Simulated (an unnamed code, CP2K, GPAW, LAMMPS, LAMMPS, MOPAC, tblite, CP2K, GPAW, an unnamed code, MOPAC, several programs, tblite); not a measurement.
# Zn2SeS: cheap methods against density-functional theory

Aim: run Zn2SeS through methods of unlike cost and see what each gets.

Method: no spin polarisation, static lattice; gaps from single points on the cell relaxed beforehand with r²SCAN, in LAMMPS, MOPAC, tblite, CP2K, GPAW, the unnamed code (versions at each run).

## (1) Starting point

The structure is tetragonal, space group P-4m2 (No. 115). The conventional cell has a = 3.909 Å, b = 3.909 Å, c = 5.523 Å, α = 90.00°, β = 90.00°, γ = 90.00°. S (site symmetry -4m2) is surrounded by 4 Zn at 2.35 Å. Zn (site symmetry 2mm) has 2 S at 2.35 Å and 2 Se at 2.43 Å as nearest neighbours. Se (site symmetry -4m2) has 4 Zn at 2.43 Å as nearest neighbours.

Coordinates:

```cif
data_structure
_symmetry_space_group_name_H-M 'P-4m2'
_symmetry_Int_Tables_number 115
_cell_length_a 3.9091
_cell_length_b 3.9091
_cell_length_c 5.5227
_cell_angle_alpha 90.000
_cell_angle_beta 90.000
_cell_angle_gamma 90.000
_cell_volume 84.39
loop_
_atom_site_label
_atom_site_type_symbol
_atom_site_symmetry_multiplicity
_atom_site_Wyckoff_symbol
_atom_site_fract_x
_atom_site_fract_y
_atom_site_fract_z
_atom_site_occupancy
S1 S 1 a 0.00000 0.00000 0.00000 1
Zn1 Zn 2 g 0.00000 0.50000 0.76291 1
Se1 Se 1 c 0.50000 0.50000 0.50000 1
```

The structure type (ordered alloy on zincblende lattice) is imposed and need not be the compound's stable one.

## (2) CdTeZnSeHgS0.sw (force field, LAMMPS 22 Jul 2025 update 4)

A classical potential has no electrons, so it gives no gap; it was fitted to a limited set of data, and other properties can be far off.

data.lmp reads:

```
crystal

4 atoms
3 atom types

0.0 3.90906763 xlo xhi
0.0 3.90906763 ylo yhi
0.0 5.52266182 zlo zhi
-0.00000000 -0.00000000 -0.00000000 xy xz yz

Masses

1 32.0600
2 65.3800
3 78.9710

Atoms

1 1 3.90906763 0.00000000 5.52266182
2 2 0.00000000 1.95453382 4.21331667
3 3 1.95453382 1.95453382 2.76133091
4 2 1.95453382 0.00000000 1.30934516
```

in.lmp reads:

```
units metal
boundary p p p
atom_style atomic
read_data data.lmp
pair_style sw
pair_coeff * * CdTeZnSeHgS0.sw S Zn Se
thermo_style custom step pe press pxx pyy pzz pyz pxz pxy vol fmax
thermo_modify format float %.8f
dump 1 all custom 1 dump.lmp id type x y z fx fy fz
dump_modify 1 sort id format float %.8f
run 0
```

Command:

```bash
lmp -in in.lmp -log none -nocite
```

The program printed:

```text
using 1 OpenMP thread(s) per MPI task
Reading data file ...
  triclinic box = (0 0 0) to (3.9090676 3.9090676 5.5226618) with tilt (-0 -0 -0)
  1 by 1 by 1 MPI processor grid
  reading atoms ...
  4 atoms
  read_data CPU = 0.000 seconds
WARNING: No fixes with time integration, atoms won't move
Neighbor list info ...
  max neighbors/atom: 2000, page size: 100000
  master list distance cutoff = 6.3087989
  ghost atom cutoff = 6.3087989
  binsize = 3.1543995, bins = 2 2 2
  1 neighbor lists, perpetual/occasional/extra = 1 0 0
  (1) pair sw, perpetual
      attributes: full, newton on
      pair build: full/bin/atomonly
      stencil: full/bin/3d
      bin: standard
Setting up Verlet run ...
  Unit style    : metal
  Current step  : 0
  Time step     : 0.001
Per MPI rank memory allocation (min/avg/max) = 2.958 | 2.958 | 2.958 Mbytes
   Step         PotEng         Press           Pxx            Pyy            Pzz            Pyz            Pxz            Pxy           Volume          Fmax
         0  -11.49729792 16243.10737023 14020.15526806 14020.15985955 20689.00698307 0.00013206 -0.00012854 -0.00000896 84.39074451 0.15217216
Loop time of 2.279e-06 on 1 procs for 0 steps with 4 atoms

87.8% CPU use with 1 MPI tasks x 1 OpenMP threads

MPI task timing breakdown:
Section |  min time  |  avg time  |  max time  |%varavg| %total
---------------------------------------------------------------
Pair    | 0          | 0          | 0          |   0.0 |  0.00
Neigh   | 0          | 0          | 0          |   0.0 |  0.00
Comm    | 0          | 0          | 0          |   0.0 |  0.00
Output  | 0          | 0          | 0          |   0.0 |  0.00
Modify  | 0          | 0          | 0          |   0.0 |  0.00
Other   |            | 2.279e-06  |            |       |100.00

Nlocal:              4 ave           4 max           4 min
Histogram: 1 0 0 0 0 0 0 0 0 0
Nghost:            255 ave         255 max         255 min
Histogram: 1 0 0 0 0 0 0 0 0 0
Neighs:              0 ave           0 max           0 min
Histogram: 1 0 0 0 0 0 0 0 0 0
FullNghs:          184 ave         184 max         184 min
Histogram: 1 0 0 0 0 0 0 0 0 0

Total # of neighbors = 184
Ave neighs/atom = 46
Neighbor list builds = 0
Dangerous builds = 0
```

It took 0.11 s on 1 thread of Arm Neoverse V1, shared host; peak memory 0.029 GiB.

Pressure 1.6 GPa.

## (3) CdTeZnSeHgS0.sw: relaxing cell and atoms

data.lmp is that of step 2.

in.lmp reads:

```
units metal
boundary p p p
atom_style atomic
read_data data.lmp
pair_style sw
pair_coeff * * CdTeZnSeHgS0.sw S Zn Se
thermo_style custom step pe press pxx pyy pzz pyz pxz pxy vol fmax
thermo_modify format float %.8f
dump 1 all custom 10 dump.lmp id type x y z fx fy fz
dump_modify 1 sort id format float %.8f
thermo 10
fix 1 all box/relax tri 0.0 vmax 0.001
min_style cg
minimize 0.0 1.0e-6 400 4000
minimize 0.0 1.0e-6 400 4000
unfix 1
undump 1
write_dump all custom end.lmp id type x y z modify sort id format float %.8f
run 0
```

Command:

```bash
lmp -in in.lmp -log none -nocite
```

The program printed:

```text
using 1 OpenMP thread(s) per MPI task
Reading data file ...
  triclinic box = (0 0 0) to (3.9090676 3.9090676 5.5226618) with tilt (-0 -0 -0)
  1 by 1 by 1 MPI processor grid
  reading atoms ...
  4 atoms
  read_data CPU = 0.000 seconds
Neighbor list info ...
  max neighbors/atom: 2000, page size: 100000
  master list distance cutoff = 6.3087989
  ghost atom cutoff = 6.3087989
  binsize = 3.1543995, bins = 2 2 2
  1 neighbor lists, perpetual/occasional/extra = 1 0 0
  (1) pair sw, perpetual
      attributes: full, newton on
      pair build: full/bin/atomonly
      stencil: full/bin/3d
      bin: standard
Setting up cg style minimization ...
  Unit style    : metal
  Current step  : 0
WARNING: Energy due to 6 extra global DOFs will be included in minimizer energies
 (src/src/min.cpp:222)
Per MPI rank memory allocation (min/avg/max) = 4.083 | 4.083 | 4.083 Mbytes
   Step         PotEng         Press           Pxx            Pyy            Pzz            Pyz            Pxz            Pxy           Volume          Fmax
         0  -11.49729792 16243.10737023 14020.15526806 14020.15985955 20689.00698307 0.00013206 -0.00012854 -0.00000896 84.39074451 0.15217216
        10  -11.50673603 -24.05931644 -880.15416434 -880.15462460 1688.13083962 -0.00002370 0.00003810 0.00001503 85.94977601 0.08776243
        20  -11.50745586 0.00071689 -0.00046446 0.00180147 0.00081366 0.00000652 -0.00000268 0.00000000 85.90695612 0.00000002
Loop time of 0.000395743 on 1 procs for 20 steps with 4 atoms

0.0% CPU use with 1 MPI tasks x 1 OpenMP threads

Minimization stats:
  Stopping criterion = force tolerance
  Energy initial, next-to-last, final =
     -11.4972979237155  -11.5074558613649  -11.5074558613654
  Force two-norm initial, final = 1.5246479 1.1758519e-07
  Force max component initial, final = 1.089743 9.6377249e-08
  Final line search alpha, max atom move = 1 9.6377249e-08
  Iterations, force evaluations = 20 27

MPI task timing breakdown:
Section |  min time  |  avg time  |  max time  |%varavg| %total
---------------------------------------------------------------
Pair    | 0.00014792 | 0.00014792 | 0.00014792 |   0.0 | 37.38
Neigh   | 0          | 0          | 0          |   0.0 |  0.00
Comm    | 2.7491e-05 | 2.7491e-05 | 2.7491e-05 |   0.0 |  6.95
Output  | 2.6704e-05 | 2.6704e-05 | 2.6704e-05 |   0.0 |  6.75
Modify  | 0          | 0          | 0          |   0.0 |  0.00
Other   |            | 0.0001936  |            |       | 48.93

Nlocal:              4 ave           4 max           4 min
Histogram: 1 0 0 0 0 0 0 0 0 0
Nghost:            255 ave         255 max         255 min
Histogram: 1 0 0 0 0 0 0 0 0 0
Neighs:              0 ave           0 max           0 min
Histogram: 1 0 0 0 0 0 0 0 0 0
FullNghs:          184 ave         184 max         184 min
Histogram: 1 0 0 0 0 0 0 0 0 0

Total # of neighbors = 184
Ave neighs/atom = 46
Neighbor list builds = 0
Dangerous builds = 0
Setting up cg style minimization ...
  Unit style    : metal
  Current step  : 20
WARNING: Energy due to 6 extra global DOFs will be included in minimizer energies
 (src/src/min.cpp:222)
Per MPI rank memory allocation (min/avg/max) = 5.333 | 5.333 | 5.333 Mbytes
   Step         PotEng         Press           Pxx            Pyy            Pzz            Pyz            Pxz            Pxy           Volume          Fmax
        20  -11.50745586 0.00071689 -0.00046446 0.00180147 0.00081366 0.00000652 -0.00000268 0.00000000 85.90695612 0.00000002
        21  -11.50745586 -0.00010240 -0.00018736 -0.00004703 -0.00007283 0.00000463 -0.00000120 0.00000000 85.90695620 0.00000000
Loop time of 5.4826e-05 on 1 procs for 1 steps with 4 atoms

0.0% CPU use with 1 MPI tasks x 1 OpenMP threads

Minimization stats:
  Stopping criterion = force tolerance
  Energy initial, next-to-last, final =
     -11.5074558613654  -11.5074558613654  -11.5074558613654
  Force two-norm initial, final = 1.1798633e-07 1.188804e-08
  Force max component initial, final = 9.6593048e-08 1.0045789e-08
  Final line search alpha, max atom move = 1 1.0045789e-08
  Iterations, force evaluations = 1 2

MPI task timing breakdown:
Section |  min time  |  avg time  |  max time  |%varavg| %total
---------------------------------------------------------------
Pair    | 1.7162e-05 | 1.7162e-05 | 1.7162e-05 |   0.0 | 31.30
Neigh   | 0          | 0          | 0          |   0.0 |  0.00
Comm    | 3.035e-06  | 3.035e-06  | 3.035e-06  |   0.0 |  5.54
Output  | 0          | 0          | 0          |   0.0 |  0.00
Modify  | 0          | 0          | 0          |   0.0 |  0.00
Other   |            | 3.463e-05  |            |       | 63.16

Nlocal:              4 ave           4 max           4 min
Histogram: 1 0 0 0 0 0 0 0 0 0
Nghost:            255 ave         255 max         255 min
Histogram: 1 0 0 0 0 0 0 0 0 0
Neighs:              0 ave           0 max           0 min
Histogram: 1 0 0 0 0 0 0 0 0 0
FullNghs:          184 ave         184 max         184 min
Histogram: 1 0 0 0 0 0 0 0 0 0

Total # of neighbors = 184
Ave neighs/atom = 46
Neighbor list builds = 0
Dangerous builds = 0
WARNING: No fixes with time integration, atoms won't move
Setting up Verlet run ...
  Unit style    : metal
  Current step  : 21
  Time step     : 0.001
Per MPI rank memory allocation (min/avg/max) = 2.958 | 2.958 | 2.958 Mbytes
   Step         PotEng         Press           Pxx            Pyy            Pzz            Pyz            Pxz            Pxy           Volume          Fmax
        21  -11.50745586 -0.00010240 -0.00018735 -0.00004703 -0.00007283 0.00000463 -0.00000120 0.00000000 85.90695620 0.00000000
Loop time of 9.67e-07 on 1 procs for 0 steps with 4 atoms

0.0% CPU use with 1 MPI tasks x 1 OpenMP threads

MPI task timing breakdown:
Section |  min time  |  avg time  |  max time  |%varavg| %total
---------------------------------------------------------------
Pair    | 0          | 0          | 0          |   0.0 |  0.00
Neigh   | 0          | 0          | 0          |   0.0 |  0.00
Comm    | 0          | 0          | 0          |   0.0 |  0.00
Output  | 0          | 0          | 0          |   0.0 |  0.00
Modify  | 0          | 0          | 0          |   0.0 |  0.00
Other   |            | 9.67e-07   |            |       |100.00

Nlocal:              4 ave           4 max           4 min
Histogram: 1 0 0 0 0 0 0 0 0 0
Nghost:            255 ave         255 max         255 min
Histogram: 1 0 0 0 0 0 0 0 0 0
Neighs:              0 ave           0 max           0 min
Histogram: 1 0 0 0 0 0 0 0 0 0
FullNghs:          184 ave         184 max         184 min
Histogram: 1 0 0 0 0 0 0 0 0 0

Total # of neighbors = 184
Ave neighs/atom = 46
Neighbor list builds = 0
Dangerous builds = 0
```

Run time: 0.11 s. Hardware: 1 thread of Arm Neoverse V1, shared host; peak memory 0.03 GiB.

The volume goes from 21.10 to 21.48 Å³ an atom.

Further single points at scaled volumes (its own cell, shape and fractional coordinates held; logs not shown):

```csv
volume (Å³/atom),"energy (meV/atom, from the lowest)"
20.19,22.7
20.83,5.4
21.48,0.0
22.12,4.9
22.77,18.7
```

A third-order Birch-Murnaghan fit gives V₀ = 21.48 Å³ an atom and B₀ = 85 GPa, with shape and fractional coordinates held.

## (4) PM7 (semi-empirical, MOPAC 23.2.5)

The gap of PM6 and PM7 is a difference of Hartree-Fock-like orbital energies, with no screening; it often comes out too large, and it hangs on the parameters.

run.mop reads:

```
PM7 1SCF GRADIENTS AUX(PRECISION=6) THREADS=1
crystal as a cluster of 3x3x2 conventional cells

S 0.000000 1 0.000000 1 0.000000 1
Zn 0.000000 1 1.954534 1 4.213317 1
Se 1.954534 1 1.954534 1 2.761331 1
Zn 1.954534 1 0.000000 1 1.309345 1
S 0.000000 1 0.000000 1 5.522662 1
Zn 0.000000 1 1.954534 1 9.735978 1
Se 1.954534 1 1.954534 1 8.283993 1
Zn 1.954534 1 0.000000 1 6.832007 1
S 0.000000 1 3.909068 1 0.000000 1
Zn 0.000000 1 5.863601 1 4.213317 1
Se 1.954534 1 5.863601 1 2.761331 1
Zn 1.954534 1 3.909068 1 1.309345 1
S 0.000000 1 3.909068 1 5.522662 1
Zn 0.000000 1 5.863601 1 9.735978 1
Se 1.954534 1 5.863601 1 8.283993 1
Zn 1.954534 1 3.909068 1 6.832007 1
S 0.000000 1 7.818135 1 0.000000 1
Zn 0.000000 1 9.772669 1 4.213317 1
Se 1.954534 1 9.772669 1 2.761331 1
Zn 1.954534 1 7.818135 1 1.309345 1
S 0.000000 1 7.818135 1 5.522662 1
Zn 0.000000 1 9.772669 1 9.735978 1
Se 1.954534 1 9.772669 1 8.283993 1
Zn 1.954534 1 7.818135 1 6.832007 1
S 3.909068 1 0.000000 1 0.000000 1
Zn 3.909068 1 1.954534 1 4.213317 1
Se 5.863601 1 1.954534 1 2.761331 1
Zn 5.863601 1 0.000000 1 1.309345 1
S 3.909068 1 0.000000 1 5.522662 1
Zn 3.909068 1 1.954534 1 9.735978 1
Se 5.863601 1 1.954534 1 8.283993 1
Zn 5.863601 1 0.000000 1 6.832007 1
S 3.909068 1 3.909068 1 0.000000 1
Zn 3.909068 1 5.863601 1 4.213317 1
Se 5.863601 1 5.863601 1 2.761331 1
Zn 5.863601 1 3.909068 1 1.309345 1
S 3.909068 1 3.909068 1 5.522662 1
Zn 3.909068 1 5.863601 1 9.735978 1
Se 5.863601 1 5.863601 1 8.283993 1
Zn 5.863601 1 3.909068 1 6.832007 1
S 3.909068 1 7.818135 1 0.000000 1
Zn 3.909068 1 9.772669 1 4.213317 1
Se 5.863601 1 9.772669 1 2.761331 1
Zn 5.863601 1 7.818135 1 1.309345 1
S 3.909068 1 7.818135 1 5.522662 1
Zn 3.909068 1 9.772669 1 9.735978 1
Se 5.863601 1 9.772669 1 8.283993 1
Zn 5.863601 1 7.818135 1 6.832007 1
S 7.818135 1 0.000000 1 0.000000 1
Zn 7.818135 1 1.954534 1 4.213317 1
Se 9.772669 1 1.954534 1 2.761331 1
Zn 9.772669 1 0.000000 1 1.309345 1
S 7.818135 1 0.000000 1 5.522662 1
Zn 7.818135 1 1.954534 1 9.735978 1
Se 9.772669 1 1.954534 1 8.283993 1
Zn 9.772669 1 0.000000 1 6.832007 1
S 7.818135 1 3.909068 1 0.000000 1
Zn 7.818135 1 5.863601 1 4.213317 1
Se 9.772669 1 5.863601 1 2.761331 1
Zn 9.772669 1 3.909068 1 1.309345 1
S 7.818135 1 3.909068 1 5.522662 1
Zn 7.818135 1 5.863601 1 9.735978 1
Se 9.772669 1 5.863601 1 8.283993 1
Zn 9.772669 1 3.909068 1 6.832007 1
S 7.818135 1 7.818135 1 0.000000 1
Zn 7.818135 1 9.772669 1 4.213317 1
Se 9.772669 1 9.772669 1 2.761331 1
Zn 9.772669 1 7.818135 1 1.309345 1
S 7.818135 1 7.818135 1 5.522662 1
Zn 7.818135 1 9.772669 1 9.735978 1
Se 9.772669 1 9.772669 1 8.283993 1
Zn 9.772669 1 7.818135 1 6.832007 1
Tv 11.727203 1 0.000000 1 0.000000 1
Tv 0.000000 1 11.727203 1 0.000000 1
Tv 0.000000 1 0.000000 1 11.045324 1
```

Command:

```bash
mopac run.mop
```

The program printed (excerpt; [...] marks lines left out):

```text
[...]
           Empirical Formula: S18 Zn36 Se18  =    72 atoms
[...]
     SCF FIELD WAS ACHIEVED
[...]
                                                       MOPAC v23.2.5 Linux
          FINAL HEAT OF FORMATION =      -1528.09010 KCAL/MOL =   -6393.52899 KJ/MOL
          H.o.F. per unit cell    =        -84.89389 KCAL, for 18 unit cells, unit cell = S1 Zn2 Se1
          GRADIENT NORM           =        193.84684          =       22.84507 PER ATOM
          IONIZATION POTENTIAL    =          7.137239 EV
          HOMO LUMO ENERGIES (EV) =         -7.137 -4.798
          NO. OF FILLED LEVELS    =        144
          MOLECULAR WEIGHT        =       4352.0400         POINT GROUP:  C1
          VOLUME OF UNIT CELL     =       1519.033 CUBIC ANGSTROMS
          DENSITY                 =          4.757 GRAMS/CC
                              A   =         11.727 ANGSTROMS
                              B   =         11.727 ANGSTROMS
                              C   =         11.045 ANGSTROMS
[...]
              NET ATOMIC CHARGES AND DIPOLE CONTRIBUTIONS
  ATOM NO.   TYPE          CHARGE      No. of ELECS.   s-Pop       p-Pop       d-Pop
    1          S          -0.962622        6.9626     1.87695     5.05521     0.03047
    2         Zn           0.790106        1.2099     0.93390     0.27599
    3         Se          -0.617590        6.6176     1.90606     4.71152
    4         Zn           0.789957        1.2100     0.93416     0.27588
    5          S          -0.962635        6.9626     1.87695     5.05522     0.03047
    6         Zn           0.790062        1.2099     0.93395     0.27599
    7         Se          -0.617324        6.6173     1.90608     4.71124
    8         Zn           0.789953        1.2100     0.93416     0.27589
    9          S          -0.962682        6.9627     1.87694     5.05528     0.03047
   10         Zn           0.790110        1.2099     0.93389     0.27600
   11         Se          -0.617629        6.6176     1.90606     4.71157
   12         Zn           0.789959        1.2100     0.93416     0.27588
[...]
 * JOB ENDED NORMALLY *
[...]
```

Gap 2.34 eV. The 72 atoms of the cluster fold only a few k-points onto the zone centre, so gap and energy may not be converged in the cluster's size.

Further single points at scaled volumes (the reference cell, shape and fractional coordinates held; logs not shown):

```csv
volume (Å³/atom),"energy (meV/atom, from the lowest)"
18.57,136.2
19.83,38.7
21.10,0.0
22.36,1.3
23.63,36.4
```

A third-order Birch-Murnaghan fit gives V₀ = 21.63 Å³ an atom and B₀ = 81 GPa, with shape and fractional coordinates held.

## (5) GFN2-xTB (tight binding, tblite 0.8.0)

run.py reads:

```python
import json
from ase import Atoms
from ase.build import make_supercell
from ase.units import Bohr, GPa, Hartree
from tblite.interface import Calculator

atoms = Atoms(['S', 'Zn', 'Se', 'Zn'],
              cell=[[3.909068, 0.0, -0.0], [-0.0, 3.909068, 0.0], [-0.0, 0.0, 5.522662]],
              scaled_positions=[[-0.0, 0.0, -0.0], [0.0, 0.5, 0.762914], [0.5, 0.5, 0.5], [0.5, 0.0, 0.237086]],
              pbc=True)
cluster = make_supercell(atoms, [[3, 0, 0], [0, 3, 0], [0, 0, 2]])
calc = Calculator('GFN2-xTB', cluster.numbers, cluster.positions / Bohr, lattice=cluster.cell[:] / Bohr, periodic=cluster.pbc)
calc.set('temperature', 0.02 / Hartree)
calc.set('max-iter', 150)
res = calc.singlepoint()
levels = res.get('orbital-energies') * Hartree
nv = round(res.get('orbital-occupations').sum() / 2)
cells = len(cluster) // len(atoms)
out = {'energy_per_cell': res.get('energy') * Hartree / cells, 'homo': levels[nv - 1], 'lumo': levels[nv],
       'stress': (-res.get('virial') * Hartree / cluster.get_volume() / GPa).tolist(), 'charges': res.get('charges')[:len(atoms)].tolist(), 'electrons': 2 * nv / cells}
json.dump(out, open('results.json', 'w'))
for key, value in out.items():
    print(key, value)
```

Command:

```bash
python run.py
```

The program printed:

```text
------------------------------------------------------------
  cycle        total energy    energy error   density error
------------------------------------------------------------
      1     -118.4063494133  -1.1872110E+02   4.4576101E-01
      2     -127.3084785628  -8.9021291E+00   3.0883415E-01
      3     -137.3195420264  -1.0011063E+01   1.4290243E-01
      4     -137.7489551439  -4.2941312E-01   1.0735483E-01
      5     -139.1846078791  -1.4356527E+00   5.2404455E-02
      6     -139.5301598036  -3.4555192E-01   2.4027073E-02
      7     -139.5906231816  -6.0463378E-02   1.3747056E-02
      8     -139.6203282730  -2.9705091E-02   2.4278877E-03
      9     -139.6209756221  -6.4734914E-04   1.1295120E-03
     10     -139.6211364009  -1.6077875E-04   5.5375966E-04
     11     -139.6211827204  -4.6319506E-05   1.2342046E-04
     12     -139.6211816952   1.0251692E-06   8.4703018E-05
     13     -139.6211818094  -1.1423055E-07   7.8075358E-05
     14     -139.6211826455  -8.3612218E-07   3.3966268E-05
     15     -139.6211828234  -1.7782054E-07   5.2133121E-06
------------------------------------------------------------

energy_per_cell -211.07143905473538
homo -10.00301195856383
lumo -7.439058478821489
stress [[4.103749169876879, -2.7097363332224976e-07, -6.739299256293276e-07], [-2.709736332920581e-07, 4.103753191708965, -9.296767813507385e-07], [-6.739299255715236e-07, -9.296767814618311e-07, 3.6278771876066562]]
charges [-0.2995082272957292, 0.20459284269625855, -0.10965778163292118, 0.20458856288742067]
electrons 16.0
```

Gap 2.56 eV; pressure 3.9 GPa. The 72 atoms of the cluster fold only a few k-points onto the zone centre, so gap and energy may not be converged in the cluster's size.

Further single points at scaled volumes (the reference cell, shape and fractional coordinates held; logs not shown):

```csv
volume (Å³/atom),"energy (meV/atom, from the lowest)"
18.57,147.9
19.83,65.2
21.10,19.3
22.36,0.0
23.63,1.0
```

A third-order Birch-Murnaghan fit gives V₀ = 22.92 Å³ an atom and B₀ = 40 GPa, with shape and fractional coordinates held.

[end of part 1 of 2]
